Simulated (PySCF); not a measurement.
# AlSe⁻ at other levels of theory

Aim: see what other levels and later steps give for AlSe⁻.

Program: PySCF 2.14.0. Level of theory: method and basis as typed in the scripts. These are calculated values, not measurements.

1 further run of the same task is left out (it didn't finish).

## 1. Starting geometry

AlSe⁻: 2 atoms, charge -1, spin multiplicity 1.

Bond lengths: Al1–Se2 2.772 Å.

## 2. Base script

The input, input.py:

```python
from pyscf import gto, scf

mol = gto.M(
    atom='Al 0 0 0; Se 0 0 2.772',
    basis='minao',
    charge=-1,
    spin=0,
    verbose=4,
)
mf = scf.RHF(mol)
mf.kernel()
mf.analyze()
print('orbital energies (hartree):', mf.mo_energy[..., max(0, mol.nelec[1]-3):mol.nelec[0]+3].round(4))
```

Launch:

```console
$ OMP_NUM_THREADS=1 python input.py
```

What it wrote:

```text
PySCF version 2.14.0

[INPUT] verbose = 4
[INPUT] num. atoms = 2
[INPUT] num. electrons = 48
[INPUT] charge = -1
[INPUT] spin (= nelec alpha-beta = 2S) = 0
[INPUT] symmetry False subgroup None
[INPUT] Mole.unit = angstrom
[INPUT] Symbol           X                Y                Z      unit          X                Y                Z       unit  Magmom
[INPUT]  1 Al     0.000000000000   0.000000000000   0.000000000000 AA    0.000000000000   0.000000000000   0.000000000000 Bohr   0.0
[INPUT]  2 Se     0.000000000000   0.000000000000   2.772000000000 AA    0.000000000000   0.000000000000   5.238320817294 Bohr   0.0

nuclear repulsion = 84.3781844251948
number of shells = 5
number of NR pGTOs = 141
number of NR cGTOs = 27
basis = minao
ecp = {}

******** <class 'pyscf.scf.hf.RHF'> ********
method = RHF
initial guess = minao
damping factor = 0
level_shift factor = 0
DIIS = <class 'pyscf.scf.diis.CDIIS'>
diis_start_cycle = 1
diis_space = 8
diis_damp = 0
SCF conv_tol = 1e-09
SCF conv_tol_grad = None
SCF max_cycles = 50
direct_scf = True
direct_scf_tol = 1e-13
Set gradient conv threshold to 3.16228e-05
Initial guess from minao.
init E= -2640.62553530353
  HOMO = -0.238983532313276  LUMO = 0.007225505961573  gap/eV = 6.69969
cycle= 1 E= -2641.6594571757  delta_E= -1.03  |g|= 0.312  |ddm|= 1.48
  HOMO = 0.0660374369396689  LUMO = 0.198601800111269  gap/eV = 3.60726
cycle= 2 E= -2641.50530981728  delta_E= 0.154  |g|= 0.698  |ddm|= 2.57
  HOMO = -0.0125128735544224  LUMO = 0.207180852975492  gap/eV = 5.97817
cycle= 3 E= -2641.798465657  delta_E= -0.293  |g|= 0.0409  |ddm|=  1.3
  HOMO = -0.0697529841133572  LUMO = 0.225906578513138  gap/eV = 8.04531
cycle= 4 E= -2641.80093081204  delta_E= -0.00247  |g|= 0.0156  |ddm|= 0.194
  HOMO = -0.0685363956659313  LUMO = 0.224265400764178  gap/eV = 7.96754
cycle= 5 E= -2641.80107559343  delta_E= -0.000145  |g|= 0.0135  |ddm|= 0.0214
  HOMO = -0.0624095566859398  LUMO = 0.22081617199691  gap/eV = 7.70696
cycle= 6 E= -2641.80158038704  delta_E= -0.000505  |g|= 0.00199  |ddm|= 0.135
  HOMO = -0.0613101354324289  LUMO = 0.220373171374664  gap/eV = 7.66499
cycle= 7 E= -2641.80159773471  delta_E= -1.73e-05  |g|= 0.00024  |ddm|= 0.0268
  HOMO = -0.061161603034906  LUMO = 0.220269925564133  gap/eV = 7.65814
cycle= 8 E= -2641.80159796956  delta_E= -2.35e-07  |g|= 1.05e-05  |ddm|= 0.00353
  HOMO = -0.0611571487303688  LUMO = 0.220268517496983  gap/eV = 7.65798
cycle= 9 E= -2641.80159796967  delta_E= -1.09e-10  |g|= 3.63e-07  |ddm|= 3.63e-05
  HOMO = -0.0611576863745137  LUMO = 0.220268684745651  gap/eV = 7.65800
Extra cycle  E= -2641.80159796967  delta_E= -1.36e-12  |g|= 2.22e-07  |ddm|= 1.75e-06
converged SCF energy = -2641.80159796967
**** SCF Summaries ****
Total Energy =                       -2641.801597969669274
Nuclear Repulsion Energy =              84.378184425194817
One-electron Energy =                -3864.572212697268697
Two-electron Energy =                 1138.392430302404591
Two-electron Coulomb Energy =         1242.278152264353821
DFT Exchange-Correlation Energy =     -103.885721961949230
HOMO-LUMO gap [eV] =                     7.658001620758574
**** MO energy ****
MO #1   energy= -460.442961350309  occ= 2
MO #2   energy= -60.2529393952919  occ= 2
MO #3   energy= -58.3108909765049  occ= 2
MO #4   energy= -53.8525273892414  occ= 2
MO #5   energy= -53.8517116838489  occ= 2
MO #6   energy= -53.8517116838488  occ= 2
MO #7   energy= -8.53176186946108  occ= 2
MO #8   energy= -6.26538573697891  occ= 2
MO #9   energy= -6.26070317797081  occ= 2
MO #10  energy= -6.26070317797081  occ= 2
MO #11  energy= -4.72055994702167  occ= 2
MO #12  energy= -3.02961673613172  occ= 2
MO #13  energy= -3.0296167361317   occ= 2
MO #14  energy= -3.02719189779652  occ= 2
MO #15  energy= -2.25410821298552  occ= 2
MO #16  energy= -2.25211713248305  occ= 2
MO #17  energy= -2.25211713248303  occ= 2
MO #18  energy= -2.24651166096205  occ= 2
MO #19  energy= -2.24651166096203  occ= 2
MO #20  energy= -0.542732859313624 occ= 2
MO #21  energy= -0.225234259273595 occ= 2
MO #22  energy= -0.0624547815043136 occ= 2
MO #23  energy= -0.0624547815042933 occ= 2
MO #24  energy= -0.0611576863745137 occ= 2
MO #25  energy= 0.220268684745651  occ= 0
MO #26  energy= 0.22026868474573   occ= 0
MO #27  energy= 0.339594941582325  occ= 0
 ** Mulliken pop on meta-lowdin orthogonal AOs  **
 ** Mulliken pop  **
pop of  0 Al 1s           2.00000
pop of  0 Al 2s           1.99995
pop of  0 Al 3s           1.85329
pop of  0 Al 2px          1.99999
pop of  0 Al 2py          1.99999
pop of  0 Al 2pz          2.00000
pop of  0 Al 3px          0.25458
pop of  0 Al 3py          0.25458
pop of  0 Al 3pz          0.89839
pop of  1 Se 1s           2.00000
pop of  1 Se 2s           2.00000
pop of  1 Se 3s           2.00000
pop of  1 Se 4s           1.89256
pop of  1 Se 2px          2.00000
pop of  1 Se 2py          2.00000
pop of  1 Se 2pz          2.00000
pop of  1 Se 3px          1.99999
pop of  1 Se 3py          1.99999
pop of  1 Se 3pz          1.99998
pop of  1 Se 4px          1.74543
pop of  1 Se 4py          1.74543
pop of  1 Se 4pz          1.35582
pop of  1 Se 3dxy         2.00000
pop of  1 Se 3dyz         2.00000
pop of  1 Se 3dz^2        2.00000
pop of  1 Se 3dxz         2.00000
pop of  1 Se 3dx2-y2      2.00000
 ** Mulliken atomic charges  **
charge of    0Al =     -0.26079
charge of    1Se =     -0.73921

WARN: System has nonzero charge -1; the dipole moment is origin-dependent.
Location of origin: [0. 0. 0.]

Dipole moment(X, Y, Z, Debye): -0.00000, -0.00000, -9.04531
orbital energies (hartree): [-0.0625 -0.0625 -0.0612  0.2203  0.2203  0.3396]
```

Wall time 1.5 s (1 thread of Arm Neoverse V1, shared host); peak memory 0.12 GiB.

Base result: E(SCF) = -2641.801598 Eh, 9 cycles.

The bond length is a typed value, not an optimised one. The dipole of an ion depends on the origin.

## 3. CASCI

Variant 1 changes step after the SCF: analyze → casci; active space: none → 6 electrons in 5 orbitals.

The input, input.py:

```python
from pyscf import gto, scf, mcscf

mol = gto.M(
    atom='Al 0 0 0; Se 0 0 2.772',
    basis='minao',
    charge=-1,
    spin=0,
    verbose=4,
)
mf = scf.RHF(mol)
mf.kernel()
mc = mcscf.CASCI(mf, 5, 6)
mc.kernel()
mc.analyze()
mf.dip_moment()
print('orbital energies (hartree):', mf.mo_energy[..., max(0, mol.nelec[1]-3):mol.nelec[0]+3].round(4))
```

Launch:

```console
$ OMP_NUM_THREADS=1 python input.py
```

What it wrote:

```text
[... 36 set-up lines left out, the same as in an earlier log ...]
init E= -2640.62553530353
  HOMO = -0.238983532313276  LUMO = 0.007225505961573  gap/eV = 6.69969
cycle= 1 E= -2641.6594571757  delta_E= -1.03  |g|= 0.312  |ddm|= 1.48
  HOMO = 0.0660374369396689  LUMO = 0.198601800111269  gap/eV = 3.60726
cycle= 2 E= -2641.50530981728  delta_E= 0.154  |g|= 0.698  |ddm|= 2.57
  HOMO = -0.0125128735544224  LUMO = 0.207180852975492  gap/eV = 5.97817
cycle= 3 E= -2641.798465657  delta_E= -0.293  |g|= 0.0409  |ddm|=  1.3
  HOMO = -0.0697529841133572  LUMO = 0.225906578513138  gap/eV = 8.04531
cycle= 4 E= -2641.80093081204  delta_E= -0.00247  |g|= 0.0156  |ddm|= 0.194
  HOMO = -0.0685363956659313  LUMO = 0.224265400764178  gap/eV = 7.96754
cycle= 5 E= -2641.80107559343  delta_E= -0.000145  |g|= 0.0135  |ddm|= 0.0214
  HOMO = -0.0624095566859398  LUMO = 0.22081617199691  gap/eV = 7.70696
cycle= 6 E= -2641.80158038704  delta_E= -0.000505  |g|= 0.00199  |ddm|= 0.135
  HOMO = -0.0613101354324289  LUMO = 0.220373171374664  gap/eV = 7.66499
cycle= 7 E= -2641.80159773471  delta_E= -1.73e-05  |g|= 0.00024  |ddm|= 0.0268
  HOMO = -0.061161603034906  LUMO = 0.220269925564133  gap/eV = 7.65814
cycle= 8 E= -2641.80159796956  delta_E= -2.35e-07  |g|= 1.05e-05  |ddm|= 0.00353
  HOMO = -0.0611571487303688  LUMO = 0.220268517496983  gap/eV = 7.65798
cycle= 9 E= -2641.80159796967  delta_E= -1.09e-10  |g|= 3.63e-07  |ddm|= 3.63e-05
  HOMO = -0.0611576863745137  LUMO = 0.220268684745651  gap/eV = 7.65800
Extra cycle  E= -2641.80159796967  delta_E= -1.36e-12  |g|= 2.22e-07  |ddm|= 1.75e-06
converged SCF energy = -2641.80159796967

******** <class 'pyscf.mcscf.casci.CASCI'> ********
CAS (3e+3e, 5o), ncore = 21, nvir = 1
natorb = False
canonicalization = True
sorting_mo_energy = False
******** <class 'pyscf.fci.direct_spin1.FCISolver'> ********
max. cycles = 200
conv_tol = 1e-08
davidson only = False
linear dependence = 1e-12
level shift = 0.001
max iter space = 12
nroots = 1
pspace_size = 400
spin = None
Density matrix diagonal elements [1.91554165 1.91554165 1.9937052  0.08760575 0.08760575]
CASCI converged
CASCI E = -2641.82559885730  E(CI) = -4.81459318316047  S^2 = 0.0000000
Natural occ [1.9937052  1.91918428 1.91918428 0.08396312 0.08396312]
Natural orbital (expansion on meta-Lowdin AOs) in CAS space
               #1        #2        #3        #4        #5
0 Al 1s         -0.00117  -0.00000  -0.00000  -0.00000   0.00000
0 Al 2s          0.00724   0.00000   0.00000  -0.00000   0.00000
0 Al 3s          0.29343   0.00000   0.00000  -0.00000  -0.00000
0 Al 2px         0.00000   0.00043  -0.00080  -0.00051  -0.00156
0 Al 2py         0.00000  -0.00080  -0.00043  -0.00156   0.00051
0 Al 2pz         0.00052   0.00000   0.00000  -0.00000   0.00000
0 Al 3px        -0.00000  -0.18866   0.35049   0.28602   0.87164
0 Al 3py        -0.00000   0.35049   0.18866   0.87164  -0.28602
0 Al 3pz        -0.61927  -0.00000  -0.00000  -0.00000  -0.00000
1 Se 1s         -0.00005  -0.00000  -0.00000   0.00000  -0.00000
1 Se 2s          0.00021  -0.00000  -0.00000   0.00000  -0.00000
1 Se 3s          0.00044  -0.00000  -0.00000   0.00000   0.00000
1 Se 4s          0.11925  -0.00000  -0.00000   0.00000   0.00000
1 Se 2px         0.00000  -0.00052   0.00096  -0.00012  -0.00035
1 Se 2py        -0.00000   0.00096   0.00052  -0.00035   0.00012
1 Se 2pz         0.00089   0.00000   0.00000  -0.00000  -0.00000
1 Se 3px         0.00000   0.00256  -0.00475   0.00062   0.00188
1 Se 3py        -0.00000  -0.00475  -0.00256   0.00188  -0.00062
1 Se 3pz        -0.00482  -0.00000   0.00000   0.00000  -0.00000
1 Se 4px        -0.00000  -0.43481   0.80776  -0.12410  -0.37819
1 Se 4py        -0.00000   0.80776   0.43481  -0.37819   0.12410
1 Se 4pz         0.71840   0.00000   0.00000  -0.00000  -0.00000
1 Se 3dxy        0.00000   0.00000   0.00000  -0.00000  -0.00000
1 Se 3dyz       -0.00000   0.00107   0.00058   0.00077  -0.00025
1 Se 3dz^2       0.00131  -0.00000  -0.00000   0.00000  -0.00000
1 Se 3dxz        0.00000  -0.00058   0.00107   0.00025   0.00077
1 Se 3dx2-y2    -0.00000  -0.00000   0.00000  -0.00000  -0.00000
<mo_coeff-mcscf|mo_coeff-hf>  1      1        1.00000000
<mo_coeff-mcscf|mo_coeff-hf>  2      2        0.99999999
<mo_coeff-mcscf|mo_coeff-hf>  3      3        1.00000000
<mo_coeff-mcscf|mo_coeff-hf>  4      4        0.99999999
<mo_coeff-mcscf|mo_coeff-hf>  5      5        0.68434919
<mo_coeff-mcscf|mo_coeff-hf>  5      6        0.72915443
<mo_coeff-mcscf|mo_coeff-hf>  6      5        0.72915443
<mo_coeff-mcscf|mo_coeff-hf>  6      6       -0.68434919
<mo_coeff-mcscf|mo_coeff-hf>  7      7        0.99999947
<mo_coeff-mcscf|mo_coeff-hf>  8      8        0.99999940
<mo_coeff-mcscf|mo_coeff-hf>  9      9        0.95072774
<mo_coeff-mcscf|mo_coeff-hf>  10     10       0.95072774
<mo_coeff-mcscf|mo_coeff-hf>  11     11       0.99999883
<mo_coeff-mcscf|mo_coeff-hf>  12     12      -0.52891373
<mo_coeff-mcscf|mo_coeff-hf>  12     13       0.84867559
<mo_coeff-mcscf|mo_coeff-hf>  13     12       0.84867559
<mo_coeff-mcscf|mo_coeff-hf>  13     13       0.52891373
<mo_coeff-mcscf|mo_coeff-hf>  14     14       0.99999881
<mo_coeff-mcscf|mo_coeff-hf>  15     15       0.99999979
<mo_coeff-mcscf|mo_coeff-hf>  16     16      -0.55521055
<mo_coeff-mcscf|mo_coeff-hf>  16     17       0.83170973
<mo_coeff-mcscf|mo_coeff-hf>  17     16       0.83170973
<mo_coeff-mcscf|mo_coeff-hf>  17     17       0.55521055
<mo_coeff-mcscf|mo_coeff-hf>  18     18       0.99558790
<mo_coeff-mcscf|mo_coeff-hf>  19     19       0.99558790
<mo_coeff-mcscf|mo_coeff-hf>  20     20       0.99940213
<mo_coeff-mcscf|mo_coeff-hf>  21     21       0.99940214
<mo_coeff-mcscf|mo_coeff-hf>  22     22       1.00000000
<mo_coeff-mcscf|mo_coeff-hf>  23     23       1.00000000
<mo_coeff-mcscf|mo_coeff-hf>  24     24       1.00000000
<mo_coeff-mcscf|mo_coeff-hf>  25     25       1.00000000
<mo_coeff-mcscf|mo_coeff-hf>  26     26       1.00000000
<mo_coeff-mcscf|mo_coeff-hf>  27     27       1.00000000
** Largest CI components **
  [alpha occ-orbitals] [beta occ-orbitals]            CI coefficient
  [0 1 2]              [0 1 2]                         0.949836420828
  [1 2 3]              [1 2 3]                        -0.102927948948
  [0 2 4]              [0 2 4]                        -0.102927948948
 ** Mulliken pop on meta-lowdin orthogonal AOs  **
 ** Mulliken pop  **
pop of  0 Al 1s           2.00000
pop of  0 Al 2s           1.99995
pop of  0 Al 3s           1.85275
pop of  0 Al 2px          1.99999
pop of  0 Al 2py          1.99999
pop of  0 Al 2pz          2.00000
pop of  0 Al 3px          0.37474
pop of  0 Al 3py          0.37474
pop of  0 Al 3pz          0.89598
pop of  1 Se 1s           2.00000
pop of  1 Se 2s           2.00000
pop of  1 Se 3s           2.00000
pop of  1 Se 4s           1.89247
pop of  1 Se 2px          2.00000
pop of  1 Se 2py          2.00000
pop of  1 Se 2pz          2.00000
pop of  1 Se 3px          1.99999
pop of  1 Se 3py          1.99999
pop of  1 Se 3pz          1.99998
pop of  1 Se 4px          1.62843
pop of  1 Se 4py          1.62843
pop of  1 Se 4pz          1.35257
pop of  1 Se 3dxy         2.00000
pop of  1 Se 3dyz         2.00000
pop of  1 Se 3dz^2        2.00000
pop of  1 Se 3dxz         2.00000
pop of  1 Se 3dx2-y2      2.00000
 ** Mulliken atomic charges  **
charge of    0Al =     -0.49814
charge of    1Se =     -0.50186
Mulliken spin population analysis on meta-Lowdin AOs:
 ** Mulliken pop on meta-lowdin orthogonal AOs  **
 ** Mulliken pop  **
pop of  0 Al 1s           0.00000
pop of  0 Al 2s           0.00000
pop of  0 Al 3s          -0.00000
pop of  0 Al 2px          0.00000
pop of  0 Al 2py          0.00000
pop of  0 Al 2pz          0.00000
pop of  0 Al 3px          0.00000
pop of  0 Al 3py          0.00000
pop of  0 Al 3pz         -0.00000
pop of  1 Se 1s          -0.00000
pop of  1 Se 2s          -0.00000
pop of  1 Se 3s           0.00000
pop of  1 Se 4s          -0.00000
pop of  1 Se 2px         -0.00000
pop of  1 Se 2py         -0.00000
pop of  1 Se 2pz          0.00000
pop of  1 Se 3px         -0.00000
pop of  1 Se 3py         -0.00000
pop of  1 Se 3pz         -0.00000
pop of  1 Se 4px         -0.00000
pop of  1 Se 4py         -0.00000
pop of  1 Se 4pz         -0.00000
pop of  1 Se 3dxy        -0.00000
pop of  1 Se 3dyz        -0.00000
pop of  1 Se 3dz^2       -0.00000
pop of  1 Se 3dxz        -0.00000
pop of  1 Se 3dx2-y2      0.00000
 ** Mulliken atomic charges  **
charge of    0Al =     13.00000
charge of    1Se =     34.00000
spop of 0 Al 1s         0.00000
spop of 0 Al 2s         0.00000
spop of 0 Al 3s        -0.00000
spop of 0 Al 2px        0.00000
spop of 0 Al 2py        0.00000
spop of 0 Al 2pz        0.00000
spop of 0 Al 3px        0.00000
spop of 0 Al 3py        0.00000
spop of 0 Al 3pz       -0.00000
spop of 1 Se 1s        -0.00000
spop of 1 Se 2s        -0.00000
spop of 1 Se 3s         0.00000
spop of 1 Se 4s        -0.00000
spop of 1 Se 2px       -0.00000
spop of 1 Se 2py       -0.00000
spop of 1 Se 2pz        0.00000
spop of 1 Se 3px       -0.00000
spop of 1 Se 3py       -0.00000
spop of 1 Se 3pz       -0.00000
spop of 1 Se 4px       -0.00000
spop of 1 Se 4py       -0.00000
spop of 1 Se 4pz       -0.00000
spop of 1 Se 3dxy      -0.00000
spop of 1 Se 3dyz      -0.00000
spop of 1 Se 3dz^2     -0.00000
spop of 1 Se 3dxz      -0.00000
spop of 1 Se 3dx2-y2    0.00000
Mulliken atomic spins:
spin of  0Al =      0.00000
spin of  1Se =     -0.00000

WARN: System has nonzero charge -1; the dipole moment is origin-dependent.
Location of origin: [0. 0. 0.]

Dipole moment(X, Y, Z, Debye): -0.00000, -0.00000, -9.04531
orbital energies (hartree): [-0.0625 -0.0625 -0.0612  0.2203  0.2203  0.3396]
```

Wall time 1.5 s (1 thread of Arm Neoverse V1, shared host).

This run: E(SCF) = -2641.801598 Eh (no change), 9 cycles, E(CAS) − E(SCF) = -0.02400 Eh.

Natural occupations of the active orbitals: 1.99, 1.92, 1.92, 0.08, 0.08. All lie within 0.1 of a whole number.

[end of part 1 of 2]
